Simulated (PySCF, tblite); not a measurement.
**C₆H₁₄AsB: geometry, infrared bands and NMR shifts**

Aim: predict the infrared bands and NMR shifts of C₆H₁₄AsB (`C=CC[AsH]BC(C)C`).

Computed with tblite 0.8.0 and PySCF 2.14.0, with density-fitted response routines of our own, on a single molecule in the gas phase. Atoms count from 0, in the outputs and in this text.

## 1. The molecule as given

22 atoms, charge 0, multiplicity 1; geometry from: force field or distance geometry start.

Bonds of the start (Å): C0–C1 1.35, C1–C2 1.48, C2–As3 1.99, As3–B4 2.04, B4–C5 1.58, C5–C6 1.52, C5–C7 1.51, C0–H8 1.08, C0–H9 1.07, C1–H10 1.10, C2–H11 1.09, C2–H12 1.11, As3–H13 1.58, B4–H14 1.18, C5–H15 1.12, C6–H16 1.13, C6–H17 1.10, C6–H18 1.10, C7–H19 1.10, C7–H20 1.11, C7–H21 1.10.

## 2. Optimising the geometry with GFN2-xTB

What the job is given:

```
{"job": {"kind": "relax", "xc": "GFN2-xTB", "basis": "xTB"}, "charge": 0, "multiplicity": 1}
C      4.269100     0.611700    -0.206500
C      3.543300    -0.085800     0.686700
C      2.353400    -0.796400     0.179900
As     0.799600    -0.039500     1.173300
B     -0.751400     0.026200    -0.151400
C     -2.266300    -0.178400     0.250800
C     -2.824200    -1.205200    -0.721000
C     -2.935500     1.153200    -0.010300
H      3.975300     0.661900    -1.249500
H      5.147500     1.156900     0.085700
H      3.838900    -0.140300     1.740300
H      2.352300    -1.879700     0.336700
H      2.168700    -0.546900    -0.882500
H      1.167500     1.469500     1.448800
H     -0.508700     0.299200    -1.277700
H     -2.376700    -0.516200     1.313900
H     -2.078300    -2.051100    -0.704200
H     -2.793500    -0.746500    -1.720000
H     -3.826300    -1.561000    -0.447900
H     -3.834100     0.972000    -0.614500
H     -3.166800     1.619800     0.970600
H     -2.264200     1.796100    -0.602900
```

On the command line:

```console
$ OMP_NUM_THREADS=1 python probes_run.py task.json out
```

One launch serves the whole session: the jobs run in the order shown.

Standard output:

```text
step      E/eV     max force
  0    -638.99269    2.158
  1    -639.20324    1.630
  2    -639.39374    1.156
  3    -639.51656    0.809
  4    -639.57084    0.440
  5    -639.59593    0.401
  6    -639.63617    0.486
  7    -639.66342    0.419
  8    -639.68373    0.333
  9    -639.69714    0.244
 10    -639.70875    0.261
 11    -639.71958    0.226
 12    -639.72794    0.236
 13    -639.73377    0.178
 14    -639.73830    0.137
 15    -639.74147    0.107
 16    -639.74366    0.108
 17    -639.74524    0.081
 18    -639.74643    0.071
 19    -639.74760    0.077
 20    -639.74898    0.089
 21    -639.75086    0.108
 22    -639.75366    0.133
 23    -639.75771    0.156
 24    -639.76285    0.177
 25    -639.76848    0.166
 26    -639.77457    0.156
 27    -639.78069    0.197
 28    -639.78687    0.161
 29    -639.79310    0.193
 30    -639.79827    0.207
 31    -639.80108    0.229
 32    -639.80655    0.178
 33    -639.81064    0.118
 34    -639.81527    0.132
 35    -639.81918    0.165
 36    -639.82340    0.165
 37    -639.82655    0.126
 38    -639.82768    0.183
 39    -639.83129    0.142
 40    -639.83351    0.119
 41    -639.83712    0.075
 42    -639.83801    0.072
 43    -639.83984    0.089
 44    -639.84101    0.078
 45    -639.84253    0.073
 46    -639.84381    0.073
 47    -639.84513    0.074
 48    -639.84619    0.063
 49    -639.84719    0.071
 50    -639.84808    0.060
 51    -639.84877    0.047
 52    -639.84926    0.054
 53    -639.84973    0.057
 54    -639.85036    0.061
 55    -639.85115    0.068
 56    -639.85195    0.062
 57    -639.85264    0.064
 58    -639.85317    0.053
 59    -639.85372    0.063
 60    -639.85416    0.041
 61    -639.85444    0.032
 62    -639.85462    0.033
 63    -639.85489    0.034
 64    -639.85521    0.035
 65    -639.85555    0.040
 66    -639.85587    0.042
 67    -639.85624    0.048
 68    -639.85667    0.043
 69    -639.85713    0.043
 70    -639.85752    0.045
 71    -639.85786    0.057
 72    -639.85824    0.059
 73    -639.85867    0.046
 74    -639.85910    0.044
 75    -639.85954    0.045
 76    -639.86006    0.070
 77    -639.86074    0.074
 78    -639.86147    0.056
 79    -639.86209    0.051
 80    -639.86262    0.059
 81    -639.86325    0.067
 82    -639.86404    0.080
 83    -639.86479    0.059
 84    -639.86532    0.048
 85    -639.86570    0.054
 86    -639.86624    0.074
 87    -639.86724    0.070
 88    -639.86858    0.054
 89    -639.86965    0.064
 90    -639.87065    0.091
 91    -639.87163    0.090
 92    -639.87303    0.084
 93    -639.87430    0.073
 94    -639.87546    0.078
 95    -639.87655    0.074
 96    -639.87738    0.072
 97    -639.87815    0.067
 98    -639.87870    0.046
 99    -639.87925    0.055
100    -639.87981    0.064
101    -639.88063    0.075
102    -639.88164    0.075
103    -639.88303    0.087
104    -639.88500    0.112
105    -639.88802    0.175
106    -639.88953    0.255
107    -639.89580    0.147
108    -639.90031    0.127
109    -639.90323    0.145
110    -639.90592    0.144
111    -639.90965    0.138
112    -639.91349    0.127
113    -639.91613    0.118
114    -639.91771    0.159
115    -639.91961    0.130
116    -639.92134    0.096
117    -639.92335    0.084
118    -639.92473    0.085
119    -639.92686    0.093
120    -639.92869    0.099
121    -639.93077    0.107
122    -639.93260    0.127
123    -639.93404    0.156
124    -639.93628    0.162
125    -639.93852    0.123
126    -639.94086    0.106
127    -639.94293    0.107
128    -639.94586    0.144
129    -639.94912    0.131
130    -639.94868    0.367
131    -639.95460    0.137
132    -639.95688    0.075
133    -639.95961    0.075
134    -639.96067    0.076
135    -639.96290    0.087
136    -639.96485    0.084
137    -639.96729    0.081
138    -639.96958    0.071
139    -639.97178    0.075
140    -639.97345    0.124
141    -639.97461    0.110
142    -639.97604    0.070
143    -639.97726    0.053
144    -639.97788    0.058
145    -639.97866    0.057
146    -639.97928    0.047
147    -639.97981    0.043
148    -639.98016    0.034
149    -639.98042    0.030
150    -639.98067    0.033
151    -639.98099    0.040
152    -639.98142    0.043
153    -639.98201    0.044
154    -639.98277    0.062
155    -639.98369    0.074
156    -639.98480    0.077
157    -639.98608    0.070
158    -639.98733    0.067
159    -639.98840    0.065
160    -639.98928    0.056
161    -639.98990    0.050
162    -639.99032    0.045
163    -639.99067    0.055
164    -639.99104    0.039
165    -639.99149    0.062
166    -639.99201    0.078
167    -639.99260    0.090
168    -639.99342    0.086
169    -639.99440    0.078
170    -639.99535    0.058
171    -639.99603    0.046
172    -639.99658    0.049
173    -639.99712    0.065
174    -639.99775    0.056
175    -639.99838    0.046
176    -639.99897    0.040
177    -639.99945    0.038
178    -639.99990    0.037
179    -640.00032    0.040
180    -640.00074    0.051
181    -640.00121    0.056
182    -640.00170    0.044
183    -640.00215    0.041
184    -640.00256    0.039
185    -640.00295    0.033
186    -640.00337    0.032
187    -640.00382    0.040
188    -640.00439    0.055
189    -640.00506    0.058
190    -640.00581    0.054
191    -640.00656    0.059
192    -640.00740    0.078
193    -640.00839    0.102
194    -640.00992    0.111
195    -640.01190    0.101
196    -640.01368    0.088
197    -640.01482    0.080
198    -640.01632    0.073
199    -640.01748    0.121
200    -640.01858    0.070
201    -640.01930    0.066
202    -640.01982    0.045
203    -640.02007    0.034
204    -640.02035    0.030
205    -640.02048    0.027
206    -640.02064    0.028
207    -640.02082    0.034
208    -640.02097    0.030
209    -640.02120    0.033
210    -640.02146    0.036
211    -640.02172    0.043
212    -640.02203    0.047
213    -640.02246    0.045
214    -640.02288    0.060
215    -640.02331    0.044
216    -640.02363    0.043
217    -640.02396    0.033
218    -640.02420    0.029
219    -640.02441    0.028
220    -640.02452    0.026
221    -640.02463    0.027
222    -640.02475    0.024
223    -640.02494    0.030
224    -640.02506    0.027
225    -640.02519    0.028
226    -640.02534    0.027
227    -640.02554    0.038
228    -640.02583    0.049
229    -640.02620    0.047
230    -640.02653    0.034
231    -640.02667    0.047
232    -640.02691    0.033
233    -640.02703    0.020
234    -640.02715    0.017
235    -640.02722    0.017
236    -640.02727    0.014
237    -640.02730    0.012
238    -640.02732    0.011
239    -640.02734    0.008
```

Step by step: (not every step is listed)

```
step  energy from step 0 (eV)  largest force (eV/Å)
   0                   0.0000                2.1583
   1                  -0.2106                1.6300
   2                  -0.4010                1.1556
   3                  -0.5239                0.8091
   4                  -0.5781                0.4404
   5                  -0.6032                0.4010
   6                  -0.6435                0.4858
   7                  -0.6707                0.4193
   8                  -0.6910                0.3325
  30                  -0.8056                0.2074
  52                  -0.8566                0.0542
  74                  -0.8664                0.0438
  96                  -0.8847                0.0719
 118                  -0.9320                0.0853
 140                  -0.9808                0.1241
 162                  -0.9976                0.0450
 184                  -1.0099                0.0387
 206                  -1.0279                0.0278
 228                  -1.0331                0.0493
 234                  -1.0345                0.0167
 235                  -1.0345                0.0172
 236                  -1.0346                0.0139
 237                  -1.0346                0.0121
 238                  -1.0346                0.0112
 239                  -1.0346                0.0075
```

Close pairs (by a distance rule), those that changed most:

```
   bond  before (Å)  after (Å)  change (Å)
As3–H13       1.577      1.504      -0.073
 As3–B4       2.041      1.997      -0.044
 C6–H16       1.128      1.088      -0.040
 C2–As3       1.993      2.018      +0.025
  C0–C1       1.346      1.322      -0.023
 C5–H15       1.121      1.102      -0.019
 C7–H20       1.111      1.092      -0.019
  C5–C7       1.513      1.531      +0.018
```

The final coordinates are the input of the step that follows.

## 3. Vibrational analysis with GFN2-xTB

What the job is given:

```
{"job": {"kind": "ir", "xc": "GFN2-xTB", "basis": "xTB"}, "charge": 0, "multiplicity": 1}
C      3.902673     0.892058    -0.493146
C      3.416925     0.204523     0.526699
C      2.230633    -0.679855     0.450055
As     0.658575     0.161266     1.395308
B     -0.750004    -0.909555     0.470406
C     -2.205271    -0.380887     0.151630
C     -2.679241    -0.780665    -1.254617
C     -2.425399     1.119512     0.362816
H      3.467889     0.823607    -1.477773
H      4.754766     1.542182    -0.391848
H      3.871856     0.294711     1.507097
H      2.422927    -1.628030     0.960026
H      1.966258    -0.888713    -0.588022
H      0.569174     1.338706     0.463075
H     -0.535871    -2.042170     0.229134
H     -2.861926    -0.906949     0.863093
H     -2.600947    -1.855841    -1.399262
H     -2.068701    -0.289530    -2.010326
H     -3.715476    -0.485073    -1.411896
H     -3.471343     1.386876     0.218442
H     -2.129755     1.409662     1.373053
H     -1.828152     1.693552    -0.345576
```

Standard output:

```text
mode    cm-1     km/mol
  1      21.4      0.08
  2      32.2      0.14
  3      50.8      0.26
  4      80.0      0.30
  5     110.2      0.41
  6     168.1      1.55
  7     214.2      0.03
  8     222.5      0.06
  9     251.9      0.11
 10     276.0      0.49
 11     385.3      0.36
 12     393.6     15.76
 13     401.2      1.06
 14     474.3     29.26
 15     506.9     29.10
 16     622.0     19.96
 17     647.8      1.20
 18     694.6      3.90
 19     746.0     53.99
 20     820.0     23.18
 21     852.1     57.86
 22     880.1     32.06
 23     939.0      2.87
 24     955.1     20.69
 25     958.1      3.59
 26     986.3      4.54
 27     995.7     22.88
 28    1004.9     11.45
 29    1043.7     37.66
 30    1050.9     56.29
 31    1143.4     11.98
 32    1152.0     26.73
 33    1185.3      4.61
 34    1189.8     11.01
 35    1256.2      8.85
 36    1287.3      3.43
 37    1291.0      0.74
 38    1402.5      2.00
 39    1409.9      4.75
 40    1417.3      0.57
 41    1448.3      1.74
 42    1488.1      3.34
 43    1500.5      3.59
 44    1507.1      4.44
 45    1512.3      2.92
 46    1702.5     24.23
 47    1886.4    629.91
 48    2566.4    143.87
 49    2854.6     40.97
 50    2926.6     47.00
 51    2952.9     23.65
 52    2977.2     48.01
 53    3001.0     37.80
 54    3009.9     29.99
 55    3014.0     60.21
 56    3022.5     47.58
 57    3024.8     49.74
 58    3034.1     34.48
 59    3090.1     26.54
 60    3121.9     54.32
```

Which atoms move in the most intense modes:

```
cm⁻¹  km/mol                                  atoms
 746    54.0            H13 40 %, H14 22 %, B4 21 %
 852    57.9  H13 29 %, C2 18 %, H12 14 %, H11 14 %
1051    56.3            H11 20 %, H14 17 %, B4 12 %
1886   629.9                               H13 99 %
2566   143.9                               H14 92 %
3014    60.2                               H19 70 %
3025    49.7                               H10 91 %
3122    54.3                       H9 75 %, H8 15 %
```

## 4. NMR shieldings: PBE0/pcSseg-1

Settings changed since step 3:

```diff
@@ -1,2 +1,2 @@
-{"job": {"kind": "ir", "xc": "GFN2-xTB", "basis": "xTB"}, "charge": 0, "multiplicity": 1}
+{"job": {"kind": "nmr", "xc": "PBE0", "basis": "pcSseg-1"}, "charge": 0, "multiplicity": 1}
 C      3.902673     0.892058    -0.493146
```

Method: GIAO PBE0/pcSseg-1 NMR shielding, non-relativistic, gas phase.

Standard output:

```text
coarse grid: 78200 points
cycle   1  E = -2496.8071228864  dE = -2.542e-01  |g| = 8.028e-01  |ddm| = 4.106e+00
cycle   2  E = -2496.7953457488  dE =  1.178e-02  |g| = 7.003e-01  |ddm| = 9.196e-01
cycle   3  E = -2496.8739268237  dE = -7.858e-02  |g| = 1.254e-01  |ddm| = 6.350e-01
cycle   4  E = -2496.8776579475  dE = -3.731e-03  |g| = 3.051e-02  |ddm| = 1.784e-01
cycle   5  E = -2496.8779320291  dE = -2.741e-04  |g| = 8.413e-03  |ddm| = 4.332e-02
cycle   6  E = -2496.8779479211  dE = -1.589e-05  |g| = 2.721e-03  |ddm| = 8.429e-03
cycle   7  E = -2496.8779495931  dE = -1.672e-06  |g| = 1.063e-03  |ddm| = 2.842e-03
final grid: 166744 points
cycle   8  E = -2496.8780033829  dE =  3.606e-07  |g| = 1.672e-03  |ddm| = 3.091e-03
cycle   9  E = -2496.8780019438  dE =  1.439e-06  |g| = 2.865e-03  |ddm| = 3.660e-03
cycle  10  E = -2496.8780041070  dE = -2.163e-06  |g| = 1.835e-04  |ddm| = 2.340e-03
cycle  11  E = -2496.8780041149  dE = -7.870e-09  |g| = 1.476e-05  |ddm| = 1.526e-04
cycle  12  E = -2496.8780041150  dE = -6.639e-11  |g| = 4.463e-06  |ddm| = 2.261e-05
converged SCF energy = -2496.8780041150

GIAO shielding tensors (ppm)
atom      isotropic    diamagn.    paramagn.     s11        s22        s33       span
  0 C       66.847     253.043    -186.196    -44.497     88.049    156.989    201.486
  1 C       40.180     255.898    -215.718    -84.226     45.158    159.608    243.834
  2 C      157.415     249.267     -91.852    130.039    155.009    187.197     57.159
  3 As    1549.920    2881.493   -1331.572   1386.385   1481.913   1781.463    395.078
  4 B       -9.750     192.708    -202.457   -113.727    -25.960    110.439    224.166
  5 C      149.873     251.116    -101.244    122.598    151.094    175.927     53.329
  6 C      166.578     247.379     -80.801    145.058    166.457    188.218     43.159
  7 C      163.165     249.540     -86.375    148.993    160.053    180.449     31.456
  8 H       26.463      32.180      -5.717     22.661     25.640     31.086      8.425
  9 H       26.552      26.399       0.153     23.513     25.407     30.736      7.223
 10 H       25.299      29.036      -3.737     22.527     24.621     28.750      6.223
 11 H       29.183      31.464      -2.281     24.618     27.237     35.694     11.076
 12 H       28.603      34.054      -5.451     23.268     28.260     34.282     11.013
 13 H       28.282      34.014      -5.732     20.436     27.321     37.090     16.654
 14 H       22.076      32.714     -10.638     12.067     25.779     28.381     16.314
 15 H       30.193      31.337      -1.144     25.169     29.377     36.033     10.863
 16 H       30.071      29.928       0.142     25.660     27.579     36.972     11.312
 17 H       30.807      31.562      -0.755     26.962     29.528     35.932      8.970
 18 H       30.437      29.171       1.266     26.109     28.546     36.657     10.548
 19 H       30.496      30.243       0.253     25.849     28.670     36.969     11.120
 20 H       30.154      31.970      -1.816     24.985     30.556     34.921      9.937
 21 H       30.491      32.768      -2.276     27.040     30.173     34.261      7.221
```

Wall time 94 s (1 thread of Arm Neoverse N1, shared host); peak memory 0.97 GiB.

The references, computed at this level on geometries of the same kind, shield at (ppm): 1H TMS 31.72, 13C TMS 186.9, 11B BF3·OEt2 100.1, 75As AsH3 1989. Their shielding less the atom's gives the shift. The references are single molecules in the gas phase. Shifts against hydride references such as AlH4− lie on their own scale. Atoms listed in one row are averaged.

```
                       atoms                                  environment  σ (ppm)  δ (ppm)
                          C1                                    alkene CH     40.2    146.7
                          C0                         terminal =CH2 carbon     66.8    120.1
                          C5                           sp3 CH bonded to B    149.9     37.1
                          C2                 allylic sp3 CH2 bonded to As    157.4     29.5
                      C6, C7                                methyl carbon    164.9     22.1
                         H14          hydrogen on a boron bonded to C, As    22.08     9.64
                         H10                     hydrogen on an alkene CH    25.30     6.42
                          H8           hydrogen on a terminal =CH2 carbon    26.46     5.25
                          H9           hydrogen on a terminal =CH2 carbon    26.55     5.17
                         H13        hydrogen on an arsenic bonded to C, B    28.28     3.43
                    H11, H12  hydrogen on an allylic sp3 CH2 bonded to As    28.89     2.82
                         H15            hydrogen on an sp3 CH bonded to B    30.19     1.52
H16, H17, H18, H19, H20, H21                  hydrogen on a methyl carbon    30.41     1.31
                         As3                    arsenic bonded to C, B, H     1550      439
                          B4                     boron bonded to C, As, H     -9.7    109.8
```

Charges from the same density, by scheme (e):

```
 atoms  Mulliken    IAO  Hirshfeld  ESP fit
    C0     -0.15  -0.33      -0.11    -0.50
    C1     -0.20  -0.13      -0.05    -0.19
    C2     -0.33  -0.41      -0.11     0.05
   As3     -0.17   0.25       0.10    -0.29
    B4      0.33  -0.03       0.11     0.25
    C5     -0.56  -0.23      -0.09     0.28
C6, C7     -0.24  -0.41      -0.12    -0.48
```

Mayer bond orders: C0–C1 1.96, C1–C2 1.04, C2–As3 0.97, As3–B4 1.08, B4–C5 0.95, C5–C6 1.03, C5–C7 1.05.

## 5. What came out

| quantity | value |
| --- | --- |
| strongest single infrared mode (GFN2-xTB) | 1886 cm⁻¹, 630 km/mol |
| zero-point energy (GFN2-xTB) | 113.2 kcal/mol |
| 13C shifts against TMS (PBE0/pcSseg-1, means over atoms taken as alike) | 146.7, 120.1, 37.1, 29.5, 22.1 ppm |
| 1H shifts against TMS (PBE0/pcSseg-1, means over atoms taken as alike) | 9.64, 6.42, 5.25, 5.17, 3.43, 2.82, 1.52, 1.31 ppm |
| 75As shifts against AsH3 (PBE0/pcSseg-1) | 439 ppm |
| 11B shifts against BF3·OEt2 (PBE0/pcSseg-1) | 109.8 ppm |

What this shows: The optimisation took 239 steps and gained 1.035 eV; among the close pairs (by a distance rule), As3–H13 changed most, from 1.577 to 1.504 Å. No mode is imaginary among the 60: a minimum at this level. The strongest single mode, at 1886 cm⁻¹, moves mainly H13. Unscaled tight-binding wavenumbers are off by several per cent, some by more. Its intensities can rank the bands wrongly. The most deshielded carbon is C1 (alkene CH), at 146.7 ppm: the olefinic region. At PBE0/pcSseg-1: The widest tensor belongs to As3: span 395 ppm, with a paramagnetic part of -1332 ppm. Spin-orbit coupling is left out, which matters for shieldings and couplings at and beside the heavy atoms.
